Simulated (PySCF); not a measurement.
**CH3CdF (SMILES [CH3][Cd][F]) at 6 levels**

Wanted: a comparison of 6 runs (HF/STO-3G, HF/3-21G, B3LYP/3-21G, BLYP/def2-TZVP, CCSD/def2-SVP, CCSD(T)/3-21G) of CH3CdF. 

The calculation is run with PySCF 2.14.0.

## (1) The system as given

The species is CH3CdF (6 atoms), meant as a singlet with charge 0. SMILES: `[CH3][Cd][F]`. The shape is that of a PBE0-D4/def2-TZVP optimisation.

Bond lengths: C1–Cd2 2.079 Å, Cd2–F3 1.947 Å, C1–H4 1.090 Å, C1–H5 1.090 Å, C1–H6 1.090 Å. Angles: C1–Cd2–F3 180.0°, Cd2–C1–H4 109.6°, Cd2–C1–H5 109.6°, Cd2–C1–H6 109.6°, H4–C1–H5 109.3°, H4–C1–H6 109.3°, H5–C1–H6 109.3°.

## (2) Energy and gradient at HF/STO-3G (run 1)

The input, input.py:

```python
import pyscf.grad
from pyscf import gto, scf

molecule = gto.M(
    atom='''
C     -0.574700     0.519500    -0.284900
Cd     0.874600    -0.801700     0.405800
F      2.231700    -2.038700     1.052500
H     -1.368400    -0.035600    -0.784300
H     -0.995200     1.073200     0.554300
H     -0.126000     1.219300    -0.989600
''',
    basis='sto-3g',
    verbose=3,
    charge=0,
    spin=0,
    max_memory=1860,
)

mf = scf.RHF(molecule)
mf.conv_tol = 1e-10
mf.kernel()
if not mf.converged:
    mf = mf.newton().run(mf.mo_coeff, mf.mo_occ)

e_tot = mf.e_tot
print('E(%s) = %.9f' % ('HF', e_tot))
grad = mf.Gradients().kernel()
mf.analyze()
```

Launch:

```console
OMP_NUM_THREADS=1 python input.py
```

What it wrote:

```text
converged SCF energy = -5548.80222766682
E(HF) = -5548.802227667
--------------- RHF gradients ---------------
         x                y                z
0 C    -0.0285679066     0.0259401835    -0.0136194639
1 Cd    -0.0296885779     0.0270729724    -0.0141491015
2 F     0.0499213463    -0.0455037977     0.0237887940
3 H    -0.0016566022    -0.0090023283    -0.0017876886
4 H     0.0013980176     0.0001458057     0.0092704688
5 H     0.0085937228     0.0013471644    -0.0035030088
----------------------------------------------
**** MO energy ****
MO #1   energy= -945.090832147827  occ= 2
MO #2   energy= -139.05553032163   occ= 2
MO #3   energy= -131.259364203623  occ= 2
MO #4   energy= -131.259364190727  occ= 2
MO #5   energy= -131.257214498276  occ= 2
MO #6   energy= -26.2502442270523  occ= 2
MO #7   energy= -25.7131627740659  occ= 2
MO #8   energy= -23.2490468337312  occ= 2
MO #9   energy= -23.2490467840076  occ= 2
MO #10  energy= -23.245470557554   occ= 2
MO #11  energy= -15.3251603527424  occ= 2
MO #12  energy= -15.3251603521754  occ= 2
MO #13  energy= -15.320862107725   occ= 2
MO #14  energy= -15.3208620840065  occ= 2
MO #15  energy= -15.3154243987929  occ= 2
MO #16  energy= -10.9437693400207  occ= 2
MO #17  energy= -4.01371260306014  occ= 2
MO #18  energy= -2.82077941047498  occ= 2
MO #19  energy= -2.82077934746656  occ= 2
MO #20  energy= -2.81737230768787  occ= 2
MO #21  energy= -1.29830804163948  occ= 2
MO #22  energy= -0.842917480355763 occ= 2
MO #23  energy= -0.490400014738107 occ= 2
MO #24  energy= -0.490374848405905 occ= 2
MO #25  energy= -0.441443191221984 occ= 2
MO #26  energy= -0.426703684654892 occ= 2
MO #27  energy= -0.426703572434186 occ= 2
MO #28  energy= -0.418513922075532 occ= 2
MO #29  energy= -0.418508435485625 occ= 2
MO #30  energy= -0.327106737761547 occ= 2
MO #31  energy= -0.327106338336766 occ= 2
MO #32  energy= -0.305402055175784 occ= 2
MO #33  energy= -0.28280909034814  occ= 2
MO #34  energy= 0.330735902039186  occ= 0
MO #35  energy= 0.330741151435482  occ= 0
MO #36  energy= 0.364874823987     occ= 0
MO #37  energy= 0.738085848479063  occ= 0
MO #38  energy= 0.766392956352308  occ= 0
MO #39  energy= 0.766481366437811  occ= 0
MO #40  energy= 0.789226289407444  occ= 0
 ** Mulliken atomic charges  **
charge of    0C =     -0.50386
charge of    1Cd =      0.96615
charge of    2F =     -0.48777
charge of    3H =      0.00851
charge of    4H =      0.00849
charge of    5H =      0.00848
Dipole moment(X, Y, Z, Debye): -0.54231,  0.49436, -0.25841
```

Run time: 2.2 s. Hardware: 1 thread of Arm Neoverse V2, shared host; peak memory 0.12 GiB.

## (3) Energy and forces at HF/3-21G (run 2)

The input, mol.xyz:

```xyz
6
CH3CdF
C     -0.574700     0.519500    -0.284900
Cd     0.874600    -0.801700     0.405800
F      2.231700    -2.038700     1.052500
H     -1.368400    -0.035600    -0.784300
H     -0.995200     1.073200     0.554300
H     -0.126000     1.219300    -0.989600
```

The input, input.py:

```python
# [CH3][Cd][F]
import pyscf.grad
from pyscf import gto

mol = gto.Mole()
mol.atom = 'mol.xyz'
mol.charge = 0
mol.basis = '3-21g'
mol.spin = 0
mol.verbose = 4
mol.max_memory = 1860
mol.build()

calc0 = mol.RHF()
calc0.conv_tol = 1e-10
calc0.kernel()
if not calc0.converged:
    calc0 = calc0.newton().run(calc0.mo_coeff, calc0.mo_occ)

e_final = calc0.e_tot
print('E(%s) = %.9f' % ('HF', e_final))
grad = calc0.Gradients().kernel()
calc0.analyze()
```

Launch:

```console
OMP_NUM_THREADS=1 python input.py
```

What it wrote:

```text
PySCF version 2.14.0

[... 78 lines left out ...]
Nuclear Repulsion Energy =             239.354786266060358
[... 9 lines left out ...]
MO #4   energy= -131.248259917074  occ= 2
[... 7 lines left out ...]
MO #12  energy= -16.1272809485763  occ= 2
[... 7 lines left out ...]
MO #20  energy= -2.9780358863915   occ= 2
[... 7 lines left out ...]
MO #28  energy= -0.540678622278143 occ= 2
[... 7 lines left out ...]
MO #36  energy= 0.063966082100925  occ= 0
[... 7 lines left out ...]
MO #44  energy= 0.463439008959112  occ= 0
[... 7 lines left out ...]
MO #52  energy= 1.55224882725026   occ= 0
[... 7 lines left out ...]
MO #60  energy= 3.90897548766115   occ= 0
[... 69 lines left out ...]
Dipole moment(X, Y, Z, Debye): -1.83651,  1.67426, -0.87519
```

It took 2.2 s on 1 thread of Arm Neoverse V2, shared host; peak memory 0.13 GiB.

Runs 3 to 5 aren't shown in full; the table further down has their settings and results.

## (4) A single-point energy at CCSD(T)/3-21G (run 6)

The input, job.py:

```python
from pyscf import gto, scf, cc

mol = gto.Mole()
mol.atom = '''
C       -0.574700       0.519500      -0.284900
Cd       0.874600      -0.801700       0.405800
F        2.231700      -2.038700       1.052500
H       -1.368400      -0.035600      -0.784300
H       -0.995200       1.073200       0.554300
H       -0.126000       1.219300      -0.989600
'''
mol.max_memory = 1860
mol.verbose = 4
mol.basis = '3-21g'
mol.charge = 0
mol.build()

mf = scf.RHF(mol)
mf.conv_tol = 1e-10
mf.kernel()
if not mf.converged:
    mf = mf.newton().run(mf.mo_coeff, mf.mo_occ)

mycc = cc.CCSD(mf, frozen=16)
mycc.kernel()
e_t = mycc.ccsd_t()
energy = mycc.e_tot + e_t
print(f'total energy: {energy:.8f} hartree')
mf.analyze()
```

Launch:

```console
OMP_NUM_THREADS=1 python job.py
```

What it wrote:

```text
PySCF version 2.14.0

[... 96 lines left out ...]
One-electron Energy =                -8188.929723188041862
[... 10 lines left out ...]
MO #6   energy= -27.7520920429959  occ= 2
[... 8 lines left out ...]
MO #15  energy= -16.1185962242646  occ= 2
[... 8 lines left out ...]
MO #24  energy= -0.804758210991453 occ= 2
[... 8 lines left out ...]
MO #33  energy= -0.37979364897368  occ= 2
[... 8 lines left out ...]
MO #42  energy= 0.363817670929296  occ= 0
[... 8 lines left out ...]
MO #51  energy= 1.55224171725317   occ= 0
[... 8 lines left out ...]
MO #60  energy= 3.90897548766115   occ= 0
[... 69 lines left out ...]
Dipole moment(X, Y, Z, Debye): -1.83651,  1.67426, -0.87519
```

Run time: 5.4 s. Hardware: 1 thread of Arm Neoverse V2, shared host; peak memory 0.17 GiB.

## (5) The series

| run | level | integration grid | core potential | energy (Eh) | dipole moment (D) of the reference | HOMO energy (eV) | LUMO energy (eV) | wall time |
| --- | --- | --- | --- | --- | --- | --- | --- | --- |
| 1 | HF/STO-3G | – | – | -5548.802228 | 0.78 | -7.70 | 9.00 | 2.2 s |
| 2 | HF/3-21G | – | – | -5578.128944 | 2.63 | -10.33 | 1.64 | 2.2 s |
| 3 | B3LYP/3-21G | 5 | – | -5581.349342 | 2.35 | -7.54 | -0.91 | 14 s |
| 4 | BLYP/def2-TZVP (core potential) | 5 | def2-svp | -307.526894 | 3.34 | -7.26 | -1.68 | 38 s |
| 5 | CCSD/def2-SVP (core potential) | – | def2-svp | -306.488231 | 3.13 | -10.83 | 2.02 | 23 s |
| 6 | CCSD(T)/3-21G | – | – | -5578.476242 | 2.63 | -10.33 | 1.64 | 5.4 s |

## (6) Outcome

```
                                           quantity           value
                                run 6: total energy  -5578.47624 Eh
        run 6: dipole moment (Hartree–Fock density)          2.63 D
         run 6: HOMO energy (Hartree–Fock orbitals)       -10.33 eV
         run 6: LUMO energy (Hartree–Fock orbitals)         1.64 eV
       run 6: HOMO–LUMO gap (Hartree–Fock orbitals)        11.97 eV
run 6: correlation energy (16 core orbitals frozen)      -347.3 mEh
                              run 6: (T) correction       -7.32 mEh
                               run 6: T1 diagnostic           0.014
```

**Reading.** Over runs 1, 2, 3, 4 the dipole moment (its size) runs from 0.78 D (HF/STO-3G) to 3.34 D (BLYP/def2-TZVP). The two ends differ in method and basis and core potential. Over runs 1, 2, 3, 4 the HOMO–LUMO gap runs from 5.58 eV (BLYP/def2-TZVP) to 16.70 eV (HF/STO-3G). Totals of different functionals can't be ranked against each other. Some runs of one species differ in core potentials or relativity; totals across that change don't compare. In run 1 the basis is minimal, so the values are rough. In runs 1, 2, 3, 6 relativity is left out where basis or elements ask for it. All runs together took 85 s, the longest 38 s.
